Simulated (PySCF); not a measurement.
# C₃H₁₁NSi₂: runs on many settings

Aim: see how C₃H₁₁NSi₂ (`CN[SiH]1C[SiH2]C1`) answers to the choice of functional, basis, grid and SCF options.

Programs: PySCF 2.14.0, with density-fitted response routines of our own. Each step states its level of theory. These are calculated values for one molecule, in the gas phase or a continuum, unless marked as measured. Atoms are numbered from 0 throughout.

### 1 Starting geometry

17 atoms, charge 0, multiplicity 1; geometry from: GFN2-xTB.

Bonds of the start (Å): C0–N1 1.44, N1–Si2 1.72, Si2–C3 1.91, C3–Si4 1.91, Si4–C5 1.92, C5–Si2 1.92, C0–H6 1.09, C0–H7 1.09, C0–H8 1.10, N1–H9 1.01, Si2–H10 1.47, C3–H11 1.09, C3–H12 1.09, Si4–H13 1.47, Si4–H14 1.46, C5–H15 1.09, C5–H16 1.09.

### 2 Shielding tensors: PBE0/pcSseg-1

The job: settings as JSON, then the geometry in Å.

```
{"job": {"kind": "nmr", "xc": "PBE0", "basis": "pcSseg-1"}, "charge": 0, "multiplicity": 1}
C      2.680658    -0.262139    -0.232915
N      1.475652     0.522022    -0.347820
Si     0.118713     0.255441     0.674972
C     -1.351064     1.330485     0.097850
Si    -2.368231    -0.219320    -0.372321
C     -0.875263    -1.297874     0.157843
H      3.224473    -0.259614    -1.179450
H      2.406034    -1.285949     0.008905
H      3.351220     0.105110     0.552643
H      1.674690     1.472249    -0.622261
H      0.398639     0.318308     2.121402
H     -1.792232     1.936675     0.882823
H     -1.138290     1.998670    -0.731389
H     -3.558878    -0.414028     0.459858
H     -2.733861    -0.317725    -1.787186
H     -1.088171    -1.999894     0.959243
H     -0.431088    -1.870386    -0.652108
```

Level: GIAO PBE0/pcSseg-1 NMR shielding, non-relativistic, gas phase.

Started as:

```bash
OMP_NUM_THREADS=1 python probes_run.py task.json out
```

The driver reads the jobs from task.json and runs them one after another.

Output:

```text
coarse grid: 14392 points
cycle   1  E = -754.0802920667  dE =  4.511e-01  |g| = 5.864e-01  |ddm| = 3.653e+00
cycle   2  E = -754.0225190003  dE =  5.777e-02  |g| = 7.464e-01  |ddm| = 1.300e+00
cycle   3  E = -754.1646448538  dE = -1.421e-01  |g| = 5.070e-02  |ddm| = 8.353e-01
cycle   4  E = -754.1651567573  dE = -5.119e-04  |g| = 2.354e-02  |ddm| = 7.419e-02
cycle   5  E = -754.1652681542  dE = -1.114e-04  |g| = 6.676e-03  |ddm| = 2.436e-02
cycle   6  E = -754.1652776735  dE = -9.519e-06  |g| = 1.807e-03  |ddm| = 8.288e-03
final grid: 127560 points
cycle   7  E = -754.1967831048  dE = -2.575e-05  |g| = 7.675e-03  |ddm| = 2.282e-02
cycle   8  E = -754.1967734166  dE =  9.688e-06  |g| = 9.750e-03  |ddm| = 1.679e-02
cycle   9  E = -754.1967982921  dE = -2.488e-05  |g| = 5.107e-04  |ddm| = 9.663e-03
cycle  10  E = -754.1967983418  dE = -4.973e-08  |g| = 1.794e-04  |ddm| = 5.435e-04
cycle  11  E = -754.1967983491  dE = -7.235e-09  |g| = 3.204e-05  |ddm| = 1.309e-04
cycle  12  E = -754.1967983493  dE = -2.003e-10  |g| = 1.213e-05  |ddm| = 5.206e-05
converged SCF energy = -754.1967983493

GIAO shielding tensors (ppm)
atom      isotropic    diamagn.    paramagn.     s11        s22        s33       span
  0 C      156.640     241.707     -85.067    131.602    150.905    187.413     55.811
  1 N      240.703     323.340     -82.637    206.789    245.917    269.403     62.614
  2 Si     356.672     881.850    -525.179    324.028    357.429    388.558     64.530
  3 C      188.787     259.374     -70.587    171.293    191.032    204.036     32.743
  4 Si     390.368     880.749    -490.381    361.389    379.462    430.254     68.865
  5 C      186.010     259.491     -73.481    174.110    179.952    203.970     29.860
  6 H       28.800      27.566       1.234     23.525     26.655     36.220     12.695
  7 H       29.176      29.409      -0.233     24.697     28.382     34.448      9.751
  8 H       28.860      27.112       1.748     23.422     26.689     36.471     13.049
  9 H       31.639      33.830      -2.191     22.295     31.231     41.392     19.098
 10 H       26.040      30.372      -4.333     22.531     24.481     31.106      8.575
 11 H       31.271      31.167       0.103     27.071     28.161     38.580     11.510
 12 H       31.410      32.848      -1.438     27.405     28.858     37.966     10.561
 13 H       26.913      29.289      -2.376     23.936     24.765     32.039      8.103
 14 H       26.870      29.407      -2.537     23.738     24.513     32.357      8.619
 15 H       31.301      31.548      -0.247     27.053     28.405     38.444     11.391
 16 H       31.188      33.042      -1.854     27.330     28.749     37.484     10.154
```

It took 38 s on 1 thread of Intel Xeon Platinum 8488C, shared host; peak memory 0.78 GiB.

Shifts follow as δ = σ(reference) − σ, with reference shieldings (ppm) from runs at the same level and on the same kind of geometry: 1H TMS 31.72, 13C TMS 186.9, 29Si TMS 349.2, 15N NH3 267.7. The references are single molecules in the gas phase, so shifts against H2O, NH3, PH3, H3PO4 or CFCl3 are not on the usual liquid scales and can be off by tens of ppm. Atoms listed in one row are averaged.

```tsv
atoms	environment	σ (ppm)	δ (ppm)	δ scaled to CDCl3
C0	methyl carbon bonded to N	156.6	30.3	27.6
C3, C5	sp3 CH2 bonded to 2 Si	187.4	-0.5	-2.4
H10	hydrogen on a silicon bonded to 2 C, N, in a 4-membered ring	26.04	5.68	–
H14	hydrogen on a silicon bonded to 2 C, in a 4-membered ring	26.87	4.85	–
H13	hydrogen on a silicon bonded to 2 C, in a 4-membered ring	26.91	4.80	–
H6, H7, H8	hydrogen on a methyl carbon bonded to N	28.95	2.77	2.72
H11, H15	hydrogen on an sp3 CH2 bonded to 2 Si	31.29	0.43	0.51
H12, H16	hydrogen on an sp3 CH2 bonded to 2 Si	31.30	0.42	0.50
H9	hydrogen on a nitrogen bonded to C, Si	31.64	0.08	–
N1	nitrogen bonded to C, Si, H	240.7	27.0	–
Si2	silicon bonded to 2 C, N, H, in a 4-membered ring	356.7	-7.5	–
Si4	silicon bonded to 2 C, 2 H, in a 4-membered ring	390.4	-41.2	–
```

The scaled column applies a straight-line fit of computed shieldings to shifts measured in CDCl3 (root-mean-square error 0.16 ppm for H, 1.9 ppm for C).

The run also stored atomic charges by several schemes (e):

```tsv
atoms	Mulliken	IAO	Hirshfeld	ESP fit
C0	-0.10	-0.30	-0.07	-0.09
N1	-0.69	-0.67	-0.24	-0.65
Si2	0.93	1.03	0.39	0.75
C3, C5	-0.84	-0.85	-0.26	-0.64
Si4	0.66	0.77	0.34	0.56
```

Mayer bond orders: C0–N1 0.97, N1–Si2 1.03, Si2–C3 0.91, C3–Si4 0.92, Si4–C5 0.92, C5–Si2 0.88.

Ring of atoms Si2, C3, Si4, C5: NICS(0) 0.9, NICS(1) -0.9, NICS(1)zz 5.1 ppm (means of both faces).

The fields below are evaluated on a grid from the run's orbitals.

Frontier orbitals at PBE0/pcSseg-1, with the share of their density that lies nearest to each atom:

```tsv
orbital	energy (eV)	lies on
HOMO	-6.66	N1 54 %; H8, H10 about 9 % each; H9 7 %
LUMO	0.35	Si2, Si4 about 14 % each; H13, H14 about 12 % each; H10 8 %
```

ELF in a plane through or near 5 of the atoms.

Values, 10 rows by 14 columns:
```
0.00 0.00 0.00 0.00 0.00 0.00 0.00 0.00 0.00 0.00 0.00 0.00 0.00 0.00
0.00 0.00 0.00 0.00 0.00 0.00 0.00 0.00 0.02 0.01 0.00 0.00 0.00 0.00
0.00 0.00 0.00 0.00 0.01 0.18 0.00 0.12 0.55 0.11 0.03 0.00 0.00 0.00
0.00 0.00 0.00 0.01 0.26 0.95 0.08 0.35 0.74 0.53 0.14 0.00 0.00 0.00
0.00 0.00 0.11 0.55 0.48 0.22 0.80 0.41 0.71 0.91 0.38 0.27 0.04 0.00
0.00 0.00 0.08 0.60 0.44 0.56 0.53 0.42 0.32 0.71 0.14 0.98 0.45 0.00
0.00 0.00 0.01 0.40 1.00 0.63 0.11 0.73 0.36 0.77 0.51 0.89 0.23 0.00
0.00 0.00 0.00 0.26 0.97 0.15 0.29 0.94 0.58 0.24 0.05 0.05 0.00 0.00
0.00 0.00 0.00 0.00 0.00 0.00 0.02 0.11 0.06 0.02 0.00 0.00 0.00 0.00
0.00 0.00 0.00 0.00 0.00 0.00 0.00 0.00 0.00 0.00 0.00 0.00 0.00 0.00
```
The map spans 12.3 Å across and 9.2 Å up, centred on the molecule. Atoms in the plane (x, y in Å): C0 (-2.7, -0.2), N1 (-1.5, 0.6), C3 (1.4, 1.3), Si4 (2.4, -0.3), H7 (-2.4, -1.2).

log10 of the density (e/Å³) in the same plane.

Values, 10 rows by 14 columns:
```
-4.0 -4.0 -4.0 -4.0 -4.0 -4.0 -4.0 -4.0 -4.0 -4.0 -4.0 -4.0 -4.0 -4.0
-4.0 -4.0 -4.0 -4.0 -4.0 -3.9 -3.7 -3.0 -2.5 -2.7 -3.3 -4.0 -4.0 -4.0
-4.0 -4.0 -4.0 -3.9 -2.7 -2.1 -2.4 -1.7 -1.0 -1.4 -2.3 -3.4 -4.0 -4.0
-4.0 -4.0 -2.8 -2.3 -1.3 -0.3 -1.1 -0.8  0.2 -0.3 -1.5 -2.5 -3.6 -4.0
-4.0 -3.3 -1.7 -0.6 -0.3  0.8 -0.1 -0.5 -0.1 -0.1 -0.8 -1.5 -2.6 -3.6
-4.0 -3.2 -1.5 -0.1  1.5 -0.1 -0.5 -0.5 -0.5  1.2 -0.1 -0.6 -2.0 -3.3
-4.0 -3.8 -2.3 -0.9  0.1 -0.9 -1.2  0.0  0.2 -0.4 -0.7 -1.1 -2.3 -3.5
-4.0 -4.0 -3.1 -2.0 -1.3 -1.8 -1.4 -0.2 -0.3 -1.3 -1.9 -2.3 -3.1 -4.0
-4.0 -4.0 -4.0 -3.7 -3.3 -3.4 -2.5 -1.9 -1.9 -2.4 -3.2 -3.7 -4.0 -4.0
-4.0 -4.0 -4.0 -4.0 -4.0 -4.0 -4.0 -3.6 -3.5 -4.0 -4.0 -4.0 -4.0 -4.0
```
The map spans 12.3 Å across and 9.2 Å up, centred on the molecule. Atoms in the plane (x, y in Å): C0 (-2.7, -0.2), N1 (-1.5, 0.6), C3 (1.4, 1.3), Si4 (2.4, -0.3), H7 (-2.4, -1.2).

On the surface of density 0.002 e/bohr³ the electrostatic potential runs from -1.03 V near N1 to 1.32 V near H9.

### 3 Excited states and response: PBE0/def2-SVPD

Same as in step 2 but for these lines:

```diff
@@ -1,2 +1,2 @@
-{"job": {"kind": "nmr", "xc": "PBE0", "basis": "pcSseg-1"}, "charge": 0, "multiplicity": 1}
+{"job": {"kind": "uv", "xc": "PBE0", "basis": "def2-SVPD", "nstates": 6, "ntriplets": 2}, "charge": 0, "multiplicity": 1}
 C      2.680658    -0.262139    -0.232915
```

Level: TDDFT PBE0/def2-SVPD, vertical, gas phase, core orbitals frozen in the response.

Output:

```text
coarse grid: 14392 points
cycle   1  E = -753.7710209397  dE =  4.092e-01  |g| = 5.640e-01  |ddm| = 5.167e+00
cycle   2  E = -753.7107535969  dE =  6.027e-02  |g| = 7.300e-01  |ddm| = 1.770e+00
cycle   3  E = -753.8520771512  dE = -1.413e-01  |g| = 5.288e-02  |ddm| = 1.016e+00
cycle   4  E = -753.8526804100  dE = -6.033e-04  |g| = 2.622e-02  |ddm| = 1.243e-01
cycle   5  E = -753.8528356310  dE = -1.552e-04  |g| = 6.474e-03  |ddm| = 3.741e-02
cycle   6  E = -753.8528454399  dE = -9.809e-06  |g| = 1.963e-03  |ddm| = 1.182e-02
final grid: 127560 points
cycle   7  E = -753.9446618781  dE = -2.752e-05  |g| = 7.460e-03  |ddm| = 9.214e-02
cycle   8  E = -753.9446514623  dE =  1.042e-05  |g| = 9.677e-03  |ddm| = 1.939e-02
cycle   9  E = -753.9446769025  dE = -2.544e-05  |g| = 4.526e-04  |ddm| = 1.193e-02
cycle  10  E = -753.9446769516  dE = -4.909e-08  |g| = 1.623e-04  |ddm| = 8.322e-04
cycle  11  E = -753.9446769575  dE = -5.963e-09  |g| = 3.355e-05  |ddm| = 2.985e-04
cycle  12  E = -753.9446769578  dE = -2.524e-10  |g| = 1.705e-05  |ddm| = 8.032e-05
converged SCF energy = -753.9446769578

Static polarisability (au): isotropic 95.317, principal 83.211 87.120 115.619

Singlet excitations
state   eV       nm        f      main configurations
  1   5.6688    218.7   0.00715   H->L 0.94
  2   5.9669    207.8   0.00317   H->L+1 0.93
  3   6.4040    193.6   0.00653   H->L+2 0.80, H->L+3 0.16
  4   6.6068    187.7   0.00221   H-1->L 0.89
  5   6.7409    183.9   0.02030   H->L+3 0.71, H->L+2 0.14
  6   7.1225    174.1   0.00130   H-2->L 0.96

Triplet excitations (Tamm-Dancoff, eV): 5.5132 5.7320
```

Wall time 44 s (1 thread of Intel Xeon Platinum 8488C, shared host); peak memory 0.86 GiB.

The orbitals next to the gap, with their largest atomic shares:

```tsv
orbital	eV	atoms
HOMO−3	-8.27	C5 28 %, C3 21 %, Si4 16 %
HOMO−2	-8.16	C3 29 %, C5 28 %, Si4 10 %
HOMO−1	-7.80	C3 23 %, Si4 15 %, Si2 14 %
HOMO	-6.69	N1 51 %, Si2 10 %, C0 10 %
LUMO	0.14	Si4 20 %, Si2 14 %, C5 11 %
LUMO+1	0.59	Si2 23 %, C0 15 %, H9 12 %
LUMO+2	0.75	Si4 31 %, Si2 13 %, C5 9 %
```

With each of the 6 states as a Gaussian band of 0.4 eV half-width at 1/e, the curve within the window shown has maxima at 212 nm (ε 400), 186 nm (ε 1,100) L/(mol cm). Beyond the last state computed it falls off for lack of states. The curve at chosen wavelengths:

nm, ε (L/mol/cm) and a bar:
```
      167         77 #
      170        174 ####
      173        339 #########
      176        563 ###############
      179        803 ######################
      182        990 ############################
      185       1073 ##############################
      189       1007 ############################
      192        871 ########################
      195        714 ####################
      198        577 ################
      201        479 #############
      204        424 ###########
      207        403 ###########
      210        400 ###########
      213        400 ###########
      216        393 ##########
      219        370 ##########
      222        332 #########
      226        266 #######
      229        212 #####
      232        161 ####
      235        116 ##
      238         81 #
      241         54 #
      244         34
```

Leading natural transition orbitals of singlet state 5: the hole lies on N1 49 %; H10 11 %; C5 9 %; the particle on H13, H15 about 14 % each; H10, H11, H14 about 9 % each; Si4 10 %.

Leading natural transition orbitals of singlet state 1: the hole lies on N1 51 %; H10 11 %; C5 7 %; the particle on Si2 13 %; H10 12 %; H7, H14 about 9 % each.

Ground-state properties from the same run:

```tsv
property	computed
dipole moment (D)	1.34
polarisability (Å³)	14.12
HOMO–LUMO gap (eV)	6.84
−ε(HOMO) (eV)	6.69
```

[end of part 1 of 2]
